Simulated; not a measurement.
# Zn2O3: the cost of one run

Method: DFT PBE, scalar-relativistic, plane waves, PAW.

**1. The system as given**

The structure is tetragonal, space group P4/mmm (No. 123). The conventional cell has a = 4.263 Å, b = 4.263 Å, c = 5.315 Å, α = 90.00°, β = 90.00°, γ = 90.00°. Zn (site symmetry mmm) has 2 O at 2.13 Å as nearest neighbours. Around O (site symmetry 4/mmm) lie 6 O at 2.66 to 3.01 Å. Around O (site symmetry 4/mmm) lie 4 O at 3.01 Å and 8 Zn at 3.41 Å. O (site symmetry 4/mmm) has 4 Zn at 2.13 Å as nearest neighbours.

Coordinates:

```
CELL_PARAMETERS angstrom
4.26253 0.00000 0.00000
0.00000 4.26253 0.00000
0.00000 0.00000 5.31474
ATOMIC_POSITIONS crystal
Zn 0.00000 0.50000 0.00000
Zn 0.50000 0.00000 0.00000
O 0.00000 0.00000 0.50000
O 0.50000 0.50000 0.50000
O 0.00000 0.00000 0.00000
```

Recipe of the guess: random cell by space group and Wyckoff sites (P4/mmm, No. 123). Its size is a rough estimate.

**2. A first look at the guess**

input.yaml reads:

```yaml
crystal:
  lattice:
    - [4.26252596, 0.0, 0.0]
    - [0.0, 4.26252596, 0.0]
    - [0.0, 0.0, 5.31473715]
  atoms:
    - { symbol: Zn, position: [0.0, 0.5, 0.0] }
    - { symbol: Zn, position: [0.5, 0.0, 0.0] }
    - { symbol: O, position: [0.0, 0.0, 0.5] }
    - { symbol: O, position: [0.5, 0.5, 0.5] }
    - { symbol: O, position: [0.0, 0.0, 0.0] }
basis:
  ecutwfc: 420
kpoints:
  mp_grid: { grid: [4, 4, 4] }
hamiltonian:
  xc: pbe
scf:
  occupations: { method: gaussian, width: 0.1 }
  lower_state_search: "off"
output:
  forces: true
  stress: true
  eigenvalues: true
```

On the command line:

```bash
dft run input.yaml --threads 1 --pin off --max-ram 2560MiB --backend cpu --events-out ev --progress --plain --runs-dir out
```

Q: Estimate wall time and peak memory on 1 thread of Arm Neoverse V1, shared host.

About 2.9 s, with a peak of 0.34 GiB.
